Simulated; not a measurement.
# ScTa: what a guessed cell relaxes into

Where does this trial cell of ScTa go when cell and atoms are let free?

Program: an electronic-structure code. Level of theory: DFT PBE, scalar-relativistic, plane waves, PAW. These are calculated values, not measurements.

## Step 1: The system as given

Symmetry: Pm-3m, No. 221, cubic system. Conventional cell: a = 3.250 Å, b = 3.250 Å, c = 3.250 Å, α = 90.00°, β = 90.00°, γ = 90.00°. Sc (site symmetry m-3m) is surrounded by 8 Ta at 2.81 Å. Ta (site symmetry m-3m) has 8 Sc at 2.81 Å as nearest neighbours.

Coordinates:

```
Sc Ta
1.0
     3.24957    0.00000    0.00000
     0.00000    3.24957    0.00000
     0.00000    0.00000    3.24957
Sc Ta
1 1
Cartesian
  0.0000 0.0000 0.0000
  1.6248 1.6248 1.6248
```

The cell is invented: species swapped into a database cell of MgTl (Pm-3m, No. 221), with Sc on the Mg sites and Ta on the Tl sites. Lengths come from tabulated atomic sizes and are only a guess.

## Step 2: A first look at the guess

input.yaml

```yaml
crystal:
  lattice:
    - [3.24956993, 0.0, 0.0]
    - [0.0, 3.24956993, 0.0]
    - [0.0, 0.0, 3.24956993]
  atoms:
    - { symbol: Sc, position: [0.0, 0.0, 0.0] }
    - { symbol: Ta, position: [0.5, 0.5, 0.5] }
basis:
  ecutwfc: 420
kpoints:
  mp_grid: { grid: [6, 6, 6] }
hamiltonian:
  xc: pbe
scf:
  occupations: { method: gaussian, width: 0.1 }
  lower_state_search: "off"
output:
  forces: true
  stress: true
  eigenvalues: true
```

Launch:

```
dft run input.yaml --threads 1 --pin off --max-ram 2048MiB --backend cpu --events-out ev --progress --plain --runs-dir out
```

Log, cut to the lines that bear on the results:

```text
Warning: RAYON_NUM_THREADS=1 ignored (pool sized by the plan → 1); use --threads N
[...]
Pseudopotentials: kind: paw
Pseudopotential: Sc, paw, valence charge 11, recommended cutoff 420 eV (normal), Sc.paw
Pseudopotential: Ta, paw, valence charge 13, recommended cutoff 420 eV (normal), Ta.paw
Functional definition: PBE
[...]
Crystal: 2 atoms, lattice volume = 34.314 Å³
Basis set: ecut = 420 eV, 691 PW (Γ), exchange–correlation on 48×48×48 points (8 copies of the dense FFT grid, shifted against one another)
Bands: 16, of which v1, the nominal top of the filled ones, is band 12 counted from 1 (11 counted from 0)
Symmetry: 48 space group operations
Space group: Pm-3m (ITA 221), of the structure as read, at distance tolerance 3.2e-5 Å
k-points: 20 of 216
[...]
SCF iter   1: F=—  HF=-12066.763397 eV  |F-HF|=—  |Δ(HF+E_count)|=         —  Δρ=5.41e-3  dr2=8.69e-3  ethr=1.77e-3  ⟨swp⟩=4.9  Hψ=1375  notcnv=0
[...]
SCF iter   6: F=-12066.762813 eV  HF=-12066.762813 eV  |F-HF|=2.73e-11  |Δ(HF+E_count)|=  2.47e-10  Δρ=8.28e-7  dr2=5.46e-11  ethr=2.82e-11  ⟨swp⟩=2.8  Hψ=933  notcnv=0
[...]
SCF converged after 6 iterations
Free energy (F): -12066.762813 eV
[...]
E sigma→0 (E₀):  -12066.758881 eV
Entropy (-TS):   -0.007864 eV (-3.932 meV/atom)
Fermi energy:    16.867052 eV
[...]
--- Forces (eV/Å), atoms counted from 1 ---
  atom   1  Sc     0.00000000    -0.00000000    -0.00000000
  atom   2  Ta     0.00000000    -0.00000000    -0.00000000
[...]
--- Stress (GPa, compression-positive) ---
       22.508708       0.000000       0.000000
        0.000000      22.508708       0.000000
        0.000000       0.000000      22.508708
  P = ⅓ Tr σ = 22.5087 GPa (225.087 kbar)
--- Band table (eV; the first three rows and the last of 20) ---
  k-point 0: bands = ["-50.3147", "-31.0452", "-16.8154", "-16.8154", "-16.8154", "-9.6497", "-9.6497", "-9.6497", "9.9918", "13.6537", "13.6537", "18.3196", "18.3196", "18.3196", "21.2280", "21.2280"]
[...]
```

Wall time 1.7 s (1 thread of Intel Xeon 6975P-C (Granite Rapids), shared host); peak memory 0.32 GiB.

Read-out: pressure 22.5 GPa, largest force 0.00 eV/Å, gap on this mesh none (metal). A cheap, loose relaxation comes first.

## Step 3: Coarse relaxation

Changes to input.yaml since step 2:

```diff
@@ -21 +21,6 @@
   eigenvalues: true
+relax:
+  adjacent_minimum: "off"
+  f_tol: 0.04
+  max_steps: 70
+  cell: { stress_tol: 0.4 }
```

Launch:

```
dft run input.yaml --threads 1 --pin off --max-ram 2048MiB --backend cpu --events-out ev --progress --plain --runs-dir out
```

Log:

```text
Warning: RAYON_NUM_THREADS=1 ignored (pool sized by the plan → 1); use --threads N
Engine: dft, x86_64-unknown-linux-gnu
[... 4 set-up lines as earlier in the session ...]
  parameter kappa = 0.804
  parameter beta = 0.06672455060314922
  exchange = pbe_x(kappa = kappa, mu = beta*pi^2/3)
  correlation = pbe_c(beta = beta)
Crystal: 2 atoms, lattice volume = 34.314 Å³
Basis set: ecut = 420 eV, 691 PW (Γ), exchange–correlation on 48×48×48 points (8 copies of the dense FFT grid, shifted against one another)
Bands: 16, of which v1, the nominal top of the filled ones, is band 12 counted from 1 (11 counted from 0)
[... 2 set-up lines as earlier in the session ...]
k-points: 20 of 216
Non-local potential: Sc, projectors of the file, l = 0: 3, l = 1: 2, l = 2: 3, l = 3: 1
Non-local potential: Ta, projectors of the file, l = 0: 3, l = 1: 2, l = 2: 2, l = 3: 1
PAW form: soft (Blöchl's): semilocal exchange-correlation on the pseudo side does not see the compensation charge
PAW one-centre angular grid: Sc, 590 points (default); XC on 64 Gauss nodes
PAW one-centre angular grid: Ta, 590 points (default); XC on 64 Gauss nodes
Initial density: superposition of atomic densities (neutral atoms: chi_scale 0, normalization atom), corrected by the library's trained network
Initial wavefunctions: pseudopotential atomic-orbital guess
Functional: x = pbe(κ = 0.804, μ = 0.2195149727645171), c = pbe(β = 0.06672455060314922)
SCF iter   1: F=—  HF=-12066.763403 eV  |F-HF|=—  |Δ(HF+E_count)|=         —  Δρ=5.41e-3  dr2=8.69e-3  ethr=1.77e-3  ⟨swp⟩=4.9  Hψ=1375  notcnv=0
preconditioner: auto → none  [insulator: Δε(μ)=0.193 eV  Ē_g=4.146 eV  σ=0.100 eV  W_gap=0.82  n_scr=6 (ndim 8)  ℏωp=17.9 eV  f_vac=0.000  D(μ)=1.57/eV (n_scr^D=18)  ε∞_Penn≈19.7]
SCF iter   2: F=—  HF=-12066.762716 eV  |F-HF|=—  |Δ(HF+E_count)|=   6.87e-4  Δρ=2.29e-3  dr2=1.00e-3  ethr=3.62e-5  ⟨swp⟩=1.5  Hψ=492  notcnv=0
SCF iter   3: F=—  HF=-12066.762811 eV  |F-HF|=—  |Δ(HF+E_count)|=   9.48e-5  Δρ=3.51e-4  dr2=1.34e-5  ethr=4.17e-6  ⟨swp⟩=1.9  Hψ=365  notcnv=0
SCF iter   4: F=—  HF=-12066.762813 eV  |F-HF|=—  |Δ(HF+E_count)|=   2.35e-6  Δρ=2.75e-5  dr2=1.64e-7  ethr=5.56e-8  ⟨swp⟩=2.5  Hψ=509  notcnv=0
iter 5 did not close the SCF: its close was put off for the readings that it lacked (scf_convergence_deferred on its scf_iter line)
SCF iter   5: F=-12066.762813 eV  HF=-12066.762813 eV  |F-HF|=1.64e-9  |Δ(HF+E_count)|=   5.14e-8  Δρ=5.85e-6  dr2=6.51e-9  ethr=6.83e-10  ⟨swp⟩=2.0  Hψ=551  notcnv=0
SCF iter   6: F=-12066.762813 eV  HF=-12066.762813 eV  |F-HF|=2.91e-11  |Δ(HF+E_count)|=  2.69e-10  Δρ=8.27e-7  dr2=5.49e-11  ethr=2.71e-11  ⟨swp⟩=2.8  Hψ=933  notcnv=0
SCF 1 converged in 6 iterations: F = -12066.762813 eV  dr2 = 5.49e-11
relax step   1: F+E_penalty+E_count = -12066.76281292 eV  Δ(F+E_penalty+E_count) = +0.000e0 eV  max|allowed force component| = 1.783e-28 eV/Å  Δτ_max = 0.0000 Å  P = +22.509 GPa  Ω = 34.314 Å³  (6 SCF iters, dr2 threshold 1.00e-7 eV, accepted)
Crystal: 2 atoms, lattice volume = 39.525 Å³
Basis set: ecut = 420 eV, 751 PW (Γ), exchange–correlation on 48×48×48 points (8 copies of the dense FFT grid, shifted against one another)
Initial density: handed on by an earlier stage of this run
Initial wavefunctions: those handed on with the density
iter 1 solved again at ethr=6.65e-5 eV; its pass at ethr=3.10e-3 eV (dr2=1.60e-2 eV) is discarded
SCF iter   1: F=—  HF=-12067.135715 eV  |F-HF|=—  |Δ(HF+E_count)|=         —  Δρ=4.95e-3  dr2=1.65e-2  ethr=6.65e-5  ⟨swp⟩=1.2  Hψ=2135  notcnv=0
preconditioner: auto → none  [metal: Δε(μ)=0.065 eV  Ē_g=3.707 eV  σ=0.100 eV  W_gap=0.35  n_scr=6 (ndim 8)  ℏωp=16.7 eV  f_vac=0.000  D(μ)=3.88/eV (n_scr^D=56)]
SCF iter   2: F=—  HF=-12067.134143 eV  |F-HF|=—  |Δ(HF+E_count)|=   1.57e-3  Δρ=1.37e-3  dr2=8.71e-4  ethr=6.65e-5  ⟨swp⟩=2.0  Hψ=444  notcnv=0
SCF iter   3: F=—  HF=-12067.134484 eV  |F-HF|=—  |Δ(HF+E_count)|=   3.42e-4  Δρ=2.78e-4  dr2=1.14e-5  ethr=3.63e-6  ⟨swp⟩=1.9  Hψ=373  notcnv=0
SCF iter   4: F=—  HF=-12067.134471 eV  |F-HF|=—  |Δ(HF+E_count)|=   1.38e-5  Δρ=1.60e-5  dr2=6.66e-8  ethr=4.75e-8  ⟨swp⟩=2.0  Hψ=540  notcnv=0
iter 5 did not close the SCF: its close was put off for the readings that it lacked (scf_convergence_deferred on its scf_iter line)
SCF iter   5: F=-12067.134471 eV  HF=-12067.134471 eV  |F-HF|=2.56e-9  |Δ(HF+E_count)|=   2.09e-9  Δρ=2.95e-6  dr2=3.26e-9  ethr=2.77e-10  ⟨swp⟩=2.0  Hψ=540  notcnv=0
SCF iter   6: F=-12067.134471 eV  HF=-12067.134471 eV  |F-HF|=4.37e-11  |Δ(HF+E_count)|=   1.39e-9  Δρ=4.12e-7  dr2=7.26e-11  ethr=1.36e-11  ⟨swp⟩=1.1  Hψ=926  notcnv=0
the search or the solves at the SCF's close seem to have found levels that the self-consistency loop had missed (the run counts 1). By its estimate they hold under 1e-12 electrons; where the run keeps them, the occupations were computed again with them
SCF 2 converged in 6 iterations: F = -12067.134471 eV  dr2 = 7.26e-11
relax step   2: F+E_penalty+E_count = -12067.13447070 eV  Δ(F+E_penalty+E_count) = -3.717e-1 eV  max|allowed force component| = 1.104e-29 eV/Å  Δτ_max = 0.0000 Å  P = +2.498 GPa  Ω = 39.525 Å³  energy of the carried Pulay correction = -1.494e-3 eV  (6 SCF iters, dr2 threshold 2.00e-7 eV, accepted)
Crystal: 2 atoms, lattice volume = 40.288 Å³
iter 1 solved again at ethr=1.12e-6 eV; its pass at ethr=3.10e-3 eV (dr2=2.68e-4 eV) is discarded
SCF iter   1: F=—  HF=-12067.141216 eV  |F-HF|=—  |Δ(HF+E_count)|=         —  Δρ=6.58e-4  dr2=2.94e-4  ethr=1.12e-6  ⟨swp⟩=2.1  Hψ=2113  notcnv=0
preconditioner: auto → none  [metal: Δε(μ)=0.086 eV  Ē_g=3.632 eV  σ=0.100 eV  W_gap=0.44  n_scr=6 (ndim 8)  ℏωp=16.5 eV  f_vac=0.000  D(μ)=3.86/eV (n_scr^D=56)]
SCF iter   2: F=—  HF=-12067.141182 eV  |F-HF|=—  |Δ(HF+E_count)|=   3.36e-5  Δρ=1.85e-4  dr2=1.56e-5  ethr=1.12e-6  ⟨swp⟩=1.9  Hψ=365  notcnv=0
SCF iter   3: F=—  HF=-12067.141136 eV  |F-HF|=—  |Δ(HF+E_count)|=   4.64e-5  Δρ=3.97e-5  dr2=3.19e-7  ethr=6.51e-8  ⟨swp⟩=1.9  Hψ=367  notcnv=0
iter 4 did not close the SCF: its close was put off for the readings that it lacked (scf_convergence_deferred on its scf_iter line)
SCF iter   4: F=-12067.141136 eV  HF=-12067.141136 eV  |F-HF|=8.24e-9  |Δ(HF+E_count)|=   5.71e-7  Δρ=4.26e-6  dr2=9.62e-9  ethr=1.33e-9  ⟨swp⟩=2.0  Hψ=399  notcnv=0
iter 5 did not close the SCF: its close was put off for the readings that it lacked (scf_convergence_deferred on its scf_iter line)
SCF iter   5: F=-12067.141136 eV  HF=-12067.141136 eV  |F-HF|=5.28e-11  |Δ(HF+E_count)|=   1.52e-9  Δρ=5.04e-7  dr2=8.43e-11  ethr=4.01e-11  ⟨swp⟩=2.2  Hψ=517  notcnv=0
SCF iter   6: F=-12067.141136 eV  HF=-12067.141136 eV  |F-HF|=1.82e-12  |Δ(HF+E_count)|=  2.36e-11  Δρ=1.17e-7  dr2=3.47e-12  ethr=1.00e-12  ⟨swp⟩=1.1  Hψ=976  notcnv=0
SCF 3 converged in 6 iterations: F = -12067.141136 eV  dr2 = 3.47e-12
relax step   3: F+E_penalty+E_count = -12067.14113625 eV  Δ(F+E_penalty+E_count) = -6.666e-3 eV  max|allowed force component| = 1.446e-29 eV/Å  Δτ_max = 0.0000 Å  P = +0.413 GPa  Ω = 40.288 Å³  energy of the carried Pulay correction = -1.695e-3 eV  (6 SCF iters, dr2 threshold 2.00e-7 eV, accepted)
Crystal: 2 atoms, lattice volume = 40.442 Å³
iter 1 solved again at ethr=4.48e-8 eV; its pass at ethr=3.10e-3 eV (dr2=1.08e-5 eV) is discarded
SCF iter   1: F=—  HF=-12067.141351 eV  |F-HF|=—  |Δ(HF+E_count)|=         —  Δρ=1.30e-4  dr2=1.16e-5  ethr=4.48e-8  ⟨swp⟩=2.5  Hψ=2060  notcnv=0
preconditioner: auto → none  [metal: Δε(μ)=0.090 eV  Ē_g=3.618 eV  σ=0.100 eV  W_gap=0.46  n_scr=6 (ndim 8)  ℏωp=16.5 eV  f_vac=0.000  D(μ)=3.86/eV (n_scr^D=56)]
SCF iter   2: F=—  HF=-12067.141299 eV  |F-HF|=—  |Δ(HF+E_count)|=   5.14e-5  Δρ=3.62e-5  dr2=6.06e-7  ethr=4.48e-8  ⟨swp⟩=1.9  Hψ=369  notcnv=0
iter 3 did not close the SCF: its close was put off for the readings that it lacked (scf_convergence_deferred on its scf_iter line)
SCF iter   3: F=-12067.141299 eV  HF=-12067.141299 eV  |F-HF|=1.86e-8  |Δ(HF+E_count)|=   1.27e-7  Δρ=7.94e-6  dr2=1.38e-8  ethr=2.53e-9  ⟨swp⟩=1.9  Hψ=367  notcnv=0
iter 4 did not close the SCF: its close was put off for the readings that it lacked (scf_convergence_deferred on its scf_iter line)
SCF iter   4: F=-12067.141299 eV  HF=-12067.141299 eV  |F-HF|=4.64e-10  |Δ(HF+E_count)|=   2.19e-8  Δρ=9.80e-7  dr2=5.69e-10  ethr=5.73e-11  ⟨swp⟩=2.3  Hψ=441  notcnv=0
iter 5 did not close the SCF: its close was put off for the readings that it lacked (scf_convergence_deferred on its scf_iter line)
SCF iter   5: F=-12067.141299 eV  HF=-12067.141299 eV  |F-HF|=3.64e-12  |Δ(HF+E_count)|=  1.09e-10  Δρ=1.58e-7  dr2=8.05e-12  ethr=2.37e-12  ⟨swp⟩=2.2  Hψ=514  notcnv=0
SCF iter   6: F=-12067.141299 eV  HF=-12067.141299 eV  |F-HF|=3.64e-12  |Δ(HF+E_count)|=  7.28e-12  Δρ=2.44e-8  dr2=1.16e-13  ethr=1.00e-12  ⟨swp⟩=1.0  Hψ=720  notcnv=0
SCF 4 converged in 6 iterations: F = -12067.141299 eV  dr2 = 1.16e-13
relax step   4: F+E_penalty+E_count = -12067.14129936 eV  Δ(F+E_penalty+E_count) = -1.631e-4 eV  max|allowed force component| = 5.062e-30 eV/Å  Δτ_max = 0.0000 Å  P = +0.009 GPa  Ω = 40.442 Å³  energy of the carried Pulay correction = -1.735e-3 eV  (6 SCF iters, dr2 threshold 2.00e-7 eV, accepted)
Initial wavefunctions: pseudopotential atomic-orbital guess (no wavefunctions were taken with the density)
iter 1 solved again at ethr=7.65e-8 eV; its pass at ethr=3.10e-3 eV (dr2=1.84e-5 eV) is discarded
SCF iter   1: F=—  HF=-12067.143305 eV  |F-HF|=—  |Δ(HF+E_count)|=         —  Δρ=5.44e-4  dr2=6.94e-6  ethr=7.65e-8  ⟨swp⟩=2.9  Hψ=2226  notcnv=0
SCF iter   2: F=—  HF=-12067.143399 eV  |F-HF|=—  |Δ(HF+E_count)|=   9.41e-5  Δρ=2.70e-4  dr2=1.56e-6  ethr=2.89e-8  ⟨swp⟩=1.0  Hψ=320  notcnv=0
SCF iter   3: F=—  HF=-12067.143446 eV  |F-HF|=—  |Δ(HF+E_count)|=   4.64e-5  Δρ=1.17e-5  dr2=1.06e-8  ethr=6.50e-9  ⟨swp⟩=2.1  Hψ=563  notcnv=0
iter 4 did not close the SCF: its close was put off for the readings that it lacked (scf_convergence_deferred on its scf_iter line)
SCF iter   4: F=-12067.143446 eV  HF=-12067.143446 eV  |F-HF|=1.97e-9  |Δ(HF+E_count)|=   7.35e-8  Δρ=2.30e-6  dr2=3.66e-10  ethr=4.41e-11  ⟨swp⟩=2.0  Hψ=460  notcnv=0
iter 5 did not close the SCF: its close was put off for the readings that it lacked (scf_convergence_deferred on its scf_iter line)
SCF iter   5: F=-12067.143446 eV  HF=-12067.143446 eV  |F-HF|=2.55e-11  |Δ(HF+E_count)|=   1.97e-9  Δρ=3.14e-7  dr2=7.78e-12  ethr=1.52e-12  ⟨swp⟩=2.5  Hψ=578  notcnv=0
SCF iter   6: F=-12067.143446 eV  HF=-12067.143446 eV  |F-HF|=0.00e0  |Δ(HF+E_count)|=  3.27e-11  Δρ=2.84e-8  dr2=3.94e-13  ethr=1.00e-12  ⟨swp⟩=1.8  Hψ=764  notcnv=0
SCF 5 converged in 6 iterations: F = -12067.143446 eV  dr2 = 3.94e-13
relax step   5: F+E_penalty+E_count = -12067.14344584 eV  Δ(F+E_penalty+E_count) = -2.146e-3 eV  max|allowed force component| = 4.700e-30 eV/Å  Δτ_max = 0.0000 Å  P = +0.029 GPa  Ω = 40.442 Å³  stress off target by 2.92e-2 GPa  SCF on the basis re-selected at this cell (its energy is not comparable with the rows above)  (6 SCF iters)
basis re-selected at this cell: Δ(F+E_penalty+E_count) = -2.146e-3 eV, ΔP = +0.020 GPa vs the last step (what re-selecting the basis moved, of the pressure what is left beyond the Pulay correction that the steps carried, after the strain that the cell walked since its last selection, with what the two solves' SCF thresholds leave and, on support functions, any second-order correction that the steps lacked; it is no measure of the basis error at this ecutwfc). This SCF's stress stands 2.92e-2 GPa from its target on what of the cell is left free (relax.cell.stress_tol is 4.00e-1 GPa) and its largest allowed force component is 4.70e-30 eV/Å (relax.f_tol is 4.00e-2 eV/Å): within both
SCF converged after 6 iterations
Free energy (F): -12067.143446 eV
Harris-Foulkes:  -12067.143446 eV  (|F-HF|=0.00e0)
Internal energy: -12067.124145 eV  (E = F + TS)
E sigma→0 (E₀):  -12067.133796 eV
Entropy (-TS):   -0.019301 eV (-9.650 meV/atom)
Fermi energy:    13.973751 eV
--- Per-component energies (eV) ---
  E_band       = -276.864655
  E_kinetic    = 627.053150
  E_local      = -1381.132872  (includes V_loc(G=0)·N_el)
  E_nonlocal   = 97.724315
  E_hartree    = 470.253334
  E_xc         = -322.281266
  E_vxc        = -332.573150  (∫ρ·V_xc dr)
  E_paw        = -9351.777677  (= ΣΔE_a)
  E_vpaw       = -228.442951  (= ΣTr[D̂ρ^β])
  E_aug_tail   = 0.000186  (compensation charges beyond the density's cutoff)
  E_ewald      = -2206.963316
  E_smearing   = -0.019301  (= −TS)
  E_closure    = -0.000000  (closes the sum)
  Σ components = -12067.143446   (vs F -12067.143446, Δ=0.00e0)
--- Forces (eV/Å), atoms counted from 1 ---
  atom   1  Sc    -0.00000000     0.00000000    -0.00000000
  atom   2  Ta    -0.00000000     0.00000000     0.00000000
  max |Σ_I F_I| component: 9.53e-30 eV/Å
--- Stress (GPa, compression-positive) ---
        0.029169       0.000000      -0.000000
        0.000000       0.029169      -0.000000
       -0.000000      -0.000000       0.029169
  P = ⅓ Tr σ = 0.0292 GPa (0.292 kbar)
--- Band table (eV; the first three rows and the last of 20) ---
  k-point 0: bands = ["-53.6037", "-34.4422", "-20.0469", "-20.0469", "-20.0469", "-13.0473", "-13.0473", "-13.0473", "7.4833", "11.5100", "11.5100", "15.3003", "15.3003", "15.3003", "17.7677", "17.7677"]
  k-point 1: bands = ["-53.6027", "-34.4397", "-20.0780", "-20.0425", "-20.0425", "-13.0908", "-13.0485", "-13.0485", "7.9641", "11.7724", "11.7934", "15.1942", "15.1942", "15.5106", "17.1619", "17.9729"]
  k-point 2: bands = ["-53.6005", "-34.4347", "-20.1396", "-20.0337", "-20.0337", "-13.1766", "-13.0508", "-13.0508", "9.2160", "12.1253", "12.5002", "15.0378", "15.0378", "15.8212", "16.0969", "16.7965"]
  k-point 19: bands = ["-53.5911", "-34.4075", "-20.1487", "-20.1487", "-20.1487", "-13.1844", "-13.1844", "-13.1844", "12.7638", "12.7638", "12.7638", "14.0459", "14.0459", "14.0459", "18.1360", "18.1360"]
--- Relaxed structure (4 steps of the walk, 4 accepted, 1 SCFs on fresh bases) ---
  F+E_penalty+E_count = -12067.14344584 eV   max|allowed force component| = 4.700e-30 eV/Å   (the final SCF, on the basis selected at the relaxed cell)
  cell:  # Å, volume = 40.4425 Å³
    - [3.4325161294694477, -9.98073070138177e-34, -1.5407439555097883e-33]
    - [-1.2879656503089636e-33, 3.4325161294694477, 9.62964972193618e-35]
    - [-1.2839532962581571e-33, 9.62964972193618e-35, 3.4325161294694477]
  atoms:
    - { symbol: Sc, position: [2.3706890276243208e-33, 1.5804593517495386e-34, -5.614919557748797e-48] }
    - { symbol: Ta, position: [0.5, 0.5, 0.5] }
```

Run time: 3.1 s. Hardware: 1 thread of Intel Xeon 6975P-C (Granite Rapids), shared host; peak memory 0.38 GiB.

The steps of the relaxation:

```csv
step,energy from step 1 (eV/cell),largest force component (eV/Å),pressure (GPa),volume (Å³)
1,0.0000,0.0000,22.51,34.31
2,-0.3717,0.0000,2.50,39.53
3,-0.3783,0.0000,0.41,40.29
4,-0.3785,0.0000,0.01,40.44
5,-0.3806,0.0000,0.03,40.44
```

Step 1 is the start. Step 5 repeats the geometry before it on a plane-wave basis chosen anew for that cell, so its energy need not be comparable with the rows above.

|  | before | after | change |
| --- | --- | --- | --- |
| a (Å) | 3.250 | 3.433 | +5.6 % |
| b (Å) | 3.250 | 3.433 | +5.6 % |
| c (Å) | 3.250 | 3.433 | +5.6 % |
| volume (Å³/atom) | 17.16 | 20.22 | +17.9 % |
| shortest distance (Å) | 2.814 | 2.973 | +5.6 % |
| space group (0.01 Å) | Pm-3m | Pm-3m | same |

The run keeps the 48 symmetry operations of the start, so it could not have lowered the symmetry.

(Continued in part 2 of 2.)
